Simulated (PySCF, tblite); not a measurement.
**C6H9Ga: geometry, infrared bands and NMR shifts**

What infrared bands and NMR shifts should C6H9Ga (`C#CC[C]1([GaH2])CC1`) show?

Programs: tblite 0.8.0 and PySCF 2.14.0, with density-fitted response routines of our own. Each step states its level of theory. These are calculated values for one molecule in the gas phase, unless marked as measured. Atoms are numbered from 0 throughout.

### 1 The molecule as given

16 atoms, charge 0, multiplicity 1; geometry from: force field or distance geometry start.

Bonds of the start (Å): C0–C1 1.23, C1–C2 1.46, C2–C3 1.51, C3–Ga4 2.01, C3–C5 1.52, C5–C6 1.51, C6–C3 1.53, C0–H7 1.08, C2–H8 1.12, C2–H9 1.11, Ga4–H10 1.60, Ga4–H11 1.68, C5–H12 1.11, C5–H13 1.11, C6–H14 1.10, C6–H15 1.10.

### 2 Optimising the geometry with GFN2-xTB

Job settings and geometry (Å):

```
{"job": {"kind": "relax", "xc": "GFN2-xTB", "basis": "xTB"}, "charge": 0, "multiplicity": 1}
C      2.378500     2.079300     0.690600
C      1.764500     1.230100     0.054200
C      1.078100     0.188000    -0.697700
C     -0.222300    -0.133000     0.008600
Ga    -1.777500     1.051100     0.476300
C     -0.225100    -1.186900     1.099800
C     -0.661500    -1.564000    -0.293200
H      2.891000     2.851600     1.243500
H      1.686600    -0.753100    -0.762900
H      0.868000     0.508300    -1.743700
H     -2.745600     2.077100    -0.273500
H     -3.061800     0.352400     1.310400
H      0.740800    -1.593000     1.473500
H     -1.020600    -1.199200     1.872900
H      0.050900    -2.235600    -0.788500
H     -1.751600    -1.664300    -0.414300
```

Run with:

```
$ OMP_NUM_THREADS=1 python probes_run.py task.json out
```

One launch serves the whole session: the jobs run in the order shown.

**Question.** This job is followed by: GFN2-xTB harmonic vibrations, gas phase; GIAO PBE0/pcSseg-1 NMR shielding, non-relativistic, gas phase. What will the session give for the following? strongest single infrared mode (GFN2-xTB); zero-point energy (GFN2-xTB); ¹³C shifts against TMS (PBE0/pcSseg-1, means over atoms taken as alike); ¹H shifts against TMS (PBE0/pcSseg-1, means over atoms taken as alike); shieldings of Ga (PBE0/pcSseg-1).

As calculated:

| quantity | value |
| --- | --- |
| strongest single infrared mode (GFN2-xTB) | 1640 cm⁻¹, 761 km/mol |
| zero-point energy (GFN2-xTB) | 72.9 kcal/mol |
| ¹³C shifts against TMS (PBE0/pcSseg-1, means over atoms taken as alike) | 103.0, 75.9, 29.5, 14.7, 14.5 ppm |
| ¹H shifts against TMS (PBE0/pcSseg-1, means over atoms taken as alike) | 5.79, 2.17, 2.10, 0.80, 0.51 ppm |
| shieldings of Ga (PBE0/pcSseg-1) | Ga4 1330.4 ppm |

In words: Relaxing lowered the energy by 0.778 eV in 132 steps; the close pair that moved most is Ga4–H11, from 1.683 to 1.570 Å. No mode is imaginary among the 42: a minimum at this level. The strongest single mode, at 1640 cm⁻¹, moves mainly H10 and H11. GFN2-xTB is a fitted tight-binding method: band positions and strengths are rough. Its intensities can rank the bands wrongly. At PBE0/pcSseg-1: Shielding is most anisotropic at C1 (span 331 ppm, paramagnetic term -179 ppm). Spin-orbit coupling is left out, which matters for shieldings and couplings at and beside the heavy atoms.

Wall-clock times with 16 atoms in the input: PBE0/pcSseg-1 NMR shielding in PySCF, 33 s, on one thread of Arm Neoverse V1. The hosts were shared with other jobs.
